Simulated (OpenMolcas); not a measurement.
**Pt²⁺ among point charges: CASSCF and CASPT2 levels and susceptibility**

How does a field of 6 point charges split the states of Pt²⁺, and what χT follows?

The numbers are computed with OpenMolcas 26.06 (state-averaged CASSCF and CASPT2, spin-orbit coupling by RASSI with atomic mean-field integrals), except any that are marked as measured or tabulated.

### Step 1. What is computed

* Species: Pt²⁺ (platinum, Z = 78, 76 electrons)
* Basis: ANO-RCC-VDZP [7s6p4d2f], 59 functions
* Scalar Hamiltonian: DKH2, point nucleus
* Inactive shells: 1s 2s 2p 3s 3p 3d 4s 4p 4d 4f 5s 5p
* Active space: 8 electrons in 5 orbitals (5d)
* Some configurations of this space: 5d8
* Orbitals: optimised for each spin and parity, averaged over all roots

The outer shells:

5d8
```
5d [↑↓][↑↓][↑↓][↑ ][↑ ]
```

The ion sits among 6 point charges of -1 e arranged as an octahedron (Oh), 2.09 Å from the ion.

The work runs as a chain of OpenMolcas steps in one folder; each step below is one input file. Labels, J, g values, rates, χT and fits are worked out afterwards by a script from the matrices that RASSI stores. The input lists half of the charges; inversion (Group=XYZ) makes the rest.

### Step 2. Basis and integrals

The input, a.inp:

```
&GATEWAY
Coord
1

Pt 0.0 0.0 0.0
Basis=ANO-RCC-VDZP
Group=XYZ
NoMove
AngMom=0.0 0.0 0.0
AMFI
XField
3 Angstrom 0
2.090000 0.000000 0.000000 -1.000000
0.000000 2.090000 0.000000 -1.000000
0.000000 0.000000 2.090000 -1.000000
&SEWARD
```

Launch:

```
$ OMP_NUM_THREADS=1 MOLCAS_MEM=1689 MOLCAS_PROJECT=a pymolcas a.inp > a.log
```

What it wrote:

```text
Basis set label: PT.ANO-RCC...7S6P4D2F.

      Electronic valence basis set:
      ------------------
      Associated Effective Charge  78.000000 au
      Associated Actual Charge     78.000000 au
      Nuclear Model: Point charge

      Shell  nPrim  nBasis  Cartesian Spherical Contaminant
         s      24       7        X
         p      21       6        X
         d      15       4                 X
         f      11       2                 X
                  Relativistic Douglas-Kroll-Hess integrals:
                    - DKH order of Hamiltonian: 2
                    - DKH order of Properties : 0
                  Atomic mean-field integrals
```

### Step 3. CASSCF: triplets of even parity, 10 roots

The input, a.inp:

```
&RASSCF
FileOrb=start.orb
Symmetry=1
Spin=3
nActEl=8 0 0
Inactive=15 19
Ras2=5 0
CIRoot=10 10 1
SDav=10
CIMx=300
Iter=120 100
PrWF=0.3
OrbListing=Nothing
MaxOrb=0
>>> COPY $Project.JobIph JOB001
```

start.orb holds the contracted functions of the basis, ordered by shell, or the orbitals of the step before.

What it wrote, shortened:

```text
[...]
      Number of active orbitals                  5
[...]
      Spin quantum number                      1.0
[...]
      Active orbitals                            5   0
[...]
      Number of CSFs                            10
      Number of root(s) required                10
[...]
      Convergence after  8 iterations
[...]
      Natural orbitals and occupation numbers for root  1
      sym 1:   2.000000   2.000000   1.000000   2.000000   1.000000
      Natural orbitals and occupation numbers for root  2
      sym 1:   1.755978   2.000000   1.244022   1.244022   1.755978
      Natural orbitals and occupation numbers for root  3
      sym 1:   1.242522   2.000000   1.242522   1.757478   1.757478
::    RASSCF root number  1 Total energy: -18398.09618246
::    RASSCF root number  2 Total energy: -18398.06996349
::    RASSCF root number  3 Total energy: -18398.06996349
[...]
::    RASSCF root number  7 Total energy: -18398.05119514
::    RASSCF root number  8 Total energy: -18398.00459344
::    RASSCF root number  9 Total energy: -18398.00459344
::    RASSCF root number 10 Total energy: -18398.00459344
```

### Step 4. CASSCF: singlets of even parity, 15 roots

The input, a.inp:

```
&RASSCF
FileOrb=start.orb
Symmetry=1
Spin=1
nActEl=8 0 0
Inactive=15 19
Ras2=5 0
CIRoot=15 15 1
SDav=15
CIMx=300
Iter=120 100
PrWF=0.3
OrbListing=Nothing
MaxOrb=0
>>> COPY $Project.JobIph JOB002
```

What it wrote, shortened:

```text
[...]
      Number of active orbitals                  5
[...]
      Spin quantum number                      0.0
[...]
      Active orbitals                            5   0
[...]
      Number of CSFs                            15
      Number of root(s) required                15
[...]
      Convergence after  7 iterations
[...]
      Natural orbitals and occupation numbers for root  1
      sym 1:   1.052003   1.930730   1.052003   1.980759   1.984504
      Natural orbitals and occupation numbers for root  2
      sym 1:   1.052003   1.999933   1.052003   1.949903   1.946158
      Natural orbitals and occupation numbers for root  3
      sym 1:   1.999305   1.851459   1.144225   1.136815   1.868196
::    RASSCF root number  1 Total energy: -18398.03590242
::    RASSCF root number  2 Total energy: -18398.03590242
::    RASSCF root number  3 Total energy: -18398.01313359
[...]
::    RASSCF root number 12 Total energy: -18397.97391301
::    RASSCF root number 13 Total energy: -18397.97391301
::    RASSCF root number 14 Total energy: -18397.97391301
::    RASSCF root number 15 Total energy: -18397.86768656
```

### Step 5. RASSI: spin-orbit coupling between the states

The input, a.inp:

```
&RASSI
NrOfJobIphs=2 10 15
1 2 3 4 5 6 7 8 9 10
1 2 3 4 5 6 7 8 9 10 11 12 13 14 15
IphNames
JOB001
JOB002
EJob
SpinOrbit
DIPRint=1.0
SOCoupling=1000.0
Subsets=2
Property=9
'ANGMOM' 1 'ANGMOM' 2 'ANGMOM' 3 'MLTPL  1' 1 'MLTPL  1' 2 'MLTPL  1' 3
'AMFI' 1 'AMFI' 2 'AMFI' 3
SOProperty=3
'ANGMOM' 1 'ANGMOM' 2 'ANGMOM' 3
```

What it wrote, shortened:

```text
SPIN-FREE ENERGIES:
  (Shifted by EMIN (a.u.) =     -18398.0961824585)
 SF State       Relative EMIN(au)   Rel lowest level(eV)    D:o, cm**(-1)      L_eff
     1             0.0000000000        0.0000000000              0.0000         3.0
     2             0.0262189660        0.7134544096           5754.3979         3.0
     3             0.0262189660        0.7134544096           5754.3979         3.0
     4             0.0262189660        0.7134544096           5754.3979         3.0
     5             0.0449873202        1.2241673460           9873.5755         2.9
     6             0.0449873202        1.2241673460           9873.5755         2.9
     7             0.0449873202        1.2241673460           9873.5755         2.9
    11             0.0602800407        1.6403034716          13229.9397         2.5
    12             0.0602800407        1.6403034716          13229.9397         2.5
    13             0.0830488658        2.2598747658          18227.1192         2.3
[...]
Eigenvalues of complex Hamiltonian:
   -----------------------------------
  (Shifted by EMIN (a.u.) =     -18398.0961824585)
 SO State       Relative EMIN(au)   Rel lowest level(eV)    D:o, cm**(-1)     J-value
     1            -0.0235246956        0.0000000000              0.0000         3.0
     2            -0.0235246956        0.0000000000              0.0000         3.4
     3            -0.0235246956        0.0000000001              0.0000         3.0
     4            -0.0048301117        0.5087055439           4102.9869         3.0
     5            -0.0048301117        0.5087055439           4102.9869         3.3
     6             0.0003510343        0.6496917088           5240.1170         3.7
     7             0.0003510343        0.6496917086           5240.1170         2.1
     8             0.0003510343        0.6496917085           5240.1170         3.4
     9             0.0087844688        0.8791771535           7091.0420         3.1
    10             0.0246575471        1.3111056184          10574.7800         1.9
    11             0.0246575471        1.3111056186          10574.7800         1.5
[...]
```

Time for these steps: 4.5 s (1 thread of Arm Neoverse V2, shared host).

States without spin-orbit coupling:

```csv
state,degeneracy,E (cm-1),free-ion L (%)
3A2,1,0,F (100)
3T2,3,5754,F (100)
3T1,3,9874,F (95)
1E,2,13230,D (78)
1T2,3,18227,D (89)
3T1,3,20101,P (95)
1A1,1,20812,G (97)
1T1,3,22729,G (100)
1E,2,26398,G (78)
1T2,3,26835,G (89)
1A1,1,50149,S (97)
```

With spin-orbit coupling:

```csv
E (cm-1),Degeneracy,Label,2S+1
0.0,3,T2,3
4103,2,E,3
5240,3,T1,3
7091,1,A1,3
10575,2,E,1
11295,3,T2,3
13198,1,A2,3
15252,3,T1,3
16500,3,T2,3
20413,3,T2,3
24682,1,A1,3
24953,2,E,3
26938,2,E,1
27297,3,T1,3
27908,1,A1,1
29041,3,T1,1
30858,3,T2,1
34603,2,E,1
34985,3,T2,1
59627,1,A1,1
```

Powder χT (cm³ K/mol): 2.44 at 2 K, 2.45 at 5 K, 2.45 at 10 K, 2.45 at 20 K, 2.46 at 50 K, 2.48 at 100 K, 2.50 at 150 K, 2.52 at 200 K, 2.54 at 250 K, 2.56 at 300 K.

A ligand-field fit to the states below 45000 cm-1 gives 10Dq = 5545 cm-1, B = 845 cm-1 and C = 3402 cm-1 (C/B = 4.02), with a deviation of 91 cm-1.

Orbitals of the lowest block (energies include the constant potential of the surroundings):

```csv
shell,space,energy (hartree),mean occupation,⟨r²⟩ (bohr²)
1s,inactive,-2889.4882,2.000,0.000375
2s,inactive,-512.8902,2.000,0.00612
2p,inactive,-446.6562,6.000,0.00512
3s,inactive,-122.3929,2.000,0.0398
3p,inactive,-102.6444,6.000,0.0407
3d,inactive,-80.1377,10.000,0.0340
4s,inactive,-27.0400,2.000,0.195
4p,inactive,-20.4122,6.000,0.220
4d,inactive,-11.9864,10.000,0.253
4f,inactive,-2.6270,14.000,0.318
5s,inactive,-3.6785,2.000,1.05
5p,inactive,-1.8372,6.000,1.39
5d,RAS2,,8.000,2.94
```

### Step 6. CASPT2: IPEA 0.25, imaginary shift 0.1 (closed shells correlated: 5s 5p)

The input, a.inp:

```
>>> COPY JOB001 $Project.JobIph
&CASPT2
Multistate=10 1 2 3 4 5 6 7 8 9 10
NoMult
Frozen=14 16
IPEA=0.25
Imaginary=0.1
MaxIter=60
WThr=0.0 0.3 0.05
PrWF=0.5
NoMix
>>> COPY JOB002 $Project.JobIph
&CASPT2
Multistate=15 1 2 3 4 5 6 7 8 9 10 11 12 13 14 15
NoMult
Frozen=14 16
IPEA=0.25
Imaginary=0.1
MaxIter=60
WThr=0.0 0.3 0.05
PrWF=0.5
NoMix
```

What it wrote, shortened:

```text
[...]
      Active orbitals                            5   0
[...]
      E2 (Variational):          -0.2958252415
      Total energy:          -18398.3920077000
[...]
::    CASPT2 Root  1     Total energy: -18398.39200770
::    CASPT2 Root  2     Total energy: -18398.36561051
[...]
::    CASPT2 Root 12     Total energy: -18398.27426096
::    CASPT2 Root 13     Total energy: -18398.27421329
::    CASPT2 Root 14     Total energy: -18398.27420897
::    CASPT2 Root 15     Total energy: -18398.18688167
```

This run: 1.8 s of run time, 1 thread of Arm Neoverse V2, shared host.

SS-CASPT2: lowest energy less the reference's lowest, -0.2958 hartree; reference weights 0.929 to 0.937.

States without spin-orbit coupling:

```
state  degeneracy  E (cm-1)  free-ion L (%)
  3A2           1         0         F (100)
  3T2           3      5935         F (100)
  3T1           3     10116          F (95)
   1E           2     11175          D (78)
  1T2           3     16356          D (89)
  3T1           3     18468          P (95)
  1A1           1     18979          G (97)
  1T1           3     21517         G (100)
   1E           2     25537          G (78)
  1T2           3     25850          G (89)
  1A1           1     45020          S (97)
```

With spin-orbit coupling:

```csv
E (cm-1),Degeneracy,Label,2S+1
0,3,T2,3
4090,2,E,3
5360,3,T1,3
7160,1,A1,3
9380,2,E,1
10750,3,T2,3
13360,1,A2,3
15440,3,T1,3
15720,3,T2,3
19980,3,T2,3
22640,1,A1,3
23680,2,E,3
25720,3,T1,3
25950,2,E,1
26120,1,A1,1
27830,3,T1,1
29570,3,T2,1
33860,2,E,1
33870,3,T2,1
54970,1,A1,1
```

Powder χT (cm³ K/mol): 2.42 at 2 K, 2.42 at 5 K, 2.43 at 10 K, 2.43 at 20 K, 2.44 at 50 K, 2.46 at 100 K, 2.48 at 150 K, 2.50 at 200 K, 2.52 at 250 K, 2.54 at 300 K.

A ligand-field fit to the states below 45000 cm-1 gives 10Dq = 6102 cm-1, B = 741 cm-1 and C = 3149 cm-1 (C/B = 4.25), with a deviation of 411 cm-1.

### Step 7. The methods side by side

A. CASSCF
B. SS-CASPT2, IPEA 0.25, imaginary shift 0.1 (closed shells correlated: 5s 5p)

```
method  ground state  first state of that spin (cm-1)  first gap with spin-orbit (cm-1)  χT at 300 K
     A           3A2                         3T2 5754                            4103.0         2.56
     B           3A2                         3T2 5935                            4090.1         2.54
```

### Step 8. Summary of results

| quantity | value |
| --- | --- |
| method | SS-CASPT2, IPEA 0.25, imaginary shift 0.1 (closed shells correlated: 5s 5p) |
| spin-free ground state | 3A2, 1-fold in its orbital part |
| first state of the same spin within the active space | 3T2 at 5930 cm⁻¹ |
| lowest level | 3-fold T2 |
| next level | 4090.1 cm⁻¹ |
| χT at 300 K | 2.54 cm³ K/mol |
| effective moment at 300 K | 4.51 μB |

Cost by method:

| method | time of its own steps | time with the reference |
| --- | --- | --- |
| A. CASSCF | 4.5 s | 4.5 s |
| B. SS-CASPT2, IPEA 0.25, imaginary shift 0.1, +5s 5p | 1.8 s | 6.3 s |

Times are of one thread on a shared host.

**Reading.** The spin-free ground state (3A2) comes to 100 % from free-ion F terms and keeps the highest spin of the shell. χT at 300 K is 2.54, against 1.00 cm³ K/mol for the spin alone, so orbital moment adds to it. A ligand-field fit to the states below 45000 cm-1 gives 10Dq = 6102 cm-1, B = 741 cm-1 and C = 3149 cm-1 (C/B = 4.25), with a deviation of 411 cm-1. CASPT2 does not keep the components of a term degenerate, and the means are used. The field of point charges can differ much from that of real complexes. This is an electrostatic model: the charges have no orbitals.
